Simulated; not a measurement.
# Ga2As2S: the cost of one run

Program: an electronic-structure code. Level of theory: DFT PBE, scalar-relativistic, plane waves, PAW. These are calculated values, not measurements.

4 further runs of the same task are left out: 4 set aside as unsound or not needed.

### 1 The starting structure

The structure is orthorhombic, space group Pmm2 (No. 25). The conventional cell has a = 4.063 Å, b = 4.063 Å, c = 19.890 Å, α = 90.00°, β = 90.00°, γ = 90.00°. As (site symmetry mm2) has 2 Ga at 2.49 Å as nearest neighbours. Ga (site symmetry mm2) has 4 As at 2.49 to 2.55 Å as nearest neighbours. Around As (site symmetry mm2) lie 4 Ga at 2.47 to 2.55 Å. Ga (site symmetry mm2) is surrounded by 1 S at 2.28 Å and 2 As at 2.47 Å. S (site symmetry mm2) has 1 Ga at 2.28 Å as nearest neighbours.

As a file:

```cif
data_structure
_symmetry_space_group_name_H-M 'Pmm2'
_symmetry_Int_Tables_number 25
_cell_length_a 4.0630
_cell_length_b 4.0630
_cell_length_c 19.8905
_cell_angle_alpha 90.000
_cell_angle_beta 90.000
_cell_angle_gamma 90.000
_cell_volume 328.35
loop_
_atom_site_label
_atom_site_type_symbol
_atom_site_symmetry_multiplicity
_atom_site_Wyckoff_symbol
_atom_site_fract_x
_atom_site_fract_y
_atom_site_fract_z
_atom_site_occupancy
As1 As 1 b 0.00000 0.50000 0.20110 1
Ga1 Ga 1 d 0.50000 0.50000 0.27332 1
As2 As 1 c 0.50000 0.00000 0.35110 1
Ga2 Ga 1 a 0.00000 0.00000 0.42183 1
S1 S 1 a 0.00000 0.00000 0.53646 1
```

This is the geometry of the first run shown, built on a cell relaxed beforehand with the same method.

### 2 The scan

Atoms count from 1 in the order of the input.

S is moved over the surface cell; relaxed at each place: the height of the adsorbate's atoms; substrate rigid; the origin of the map has the adsorbate above Ga4.

First coordinate, position of S5 along the first surface vector, from above Ga4: 8 values from 0.000 to 0.875, periodic. Second coordinate, position of S5 along the second surface vector, from above Ga4: 8 values from 0.000 to 0.875, periodic.

Relaxed at each point: the height of the adsorbate's atoms; substrate rigid. Points are written as (first, second).

The two vectors of the plane (Å): (4.063, 0.000, 0.000); (0.000, 4.063, 0.000).

### 3 The run at (0/8, 0/8) of the map's two axes

Input file input.yaml:

```yaml
crystal:
  lattice:
    - [4.062960926, 0.0, 0.0]
    - [0.0, 4.062960926, 0.0]
    - [0.0, 0.0, 19.8904986572]
  atoms:
    - { symbol: As, position: [0.0, 0.5, 0.2011010417] }
    - { symbol: Ga, position: [0.5, 0.5, 0.2733201266] }
    - { symbol: As, position: [0.5, 0.0, 0.3511019681] }
    - { symbol: Ga, position: [0.0, 0.0, 0.4218345051] }
    - { symbol: S, position: [0.0, 0.0, 0.5364620989], spin: 2.0 }
basis:
  ecutwfc: 420
kpoints:
  mp_grid: { grid: [7, 7, 1] }
hamiltonian:
  xc: pbe
  pseudopotentials: { kind: paw, paw: { folder: soft_1 } }
scf:
  occupations: { method: gaussian, width: 0.05 }
output:
  forces: true
  eigenvalues: true
  populations: true
magnetization:
  spin_polarized: true
relax:
  adjacent_minimum: "off"
  f_tol: 0.025
  max_steps: 16
  constraints: [{ sites: [0, 1, 2, 3] }, { sites: [4], fix: xy }]
efield:
  axis: 3
  dipole_correction: true
  ramp_width: 0.04
```

The run is started by

```sh
$ dft run input.yaml --threads 2 --pin off --max-ram 6144MiB --backend cpu --events-out ev --progress --plain --runs-dir out
```

What time and memory should one allow on 2 threads of Arm Neoverse V1, shared host?

About 3.1 min, with a peak of 0.73 GiB.
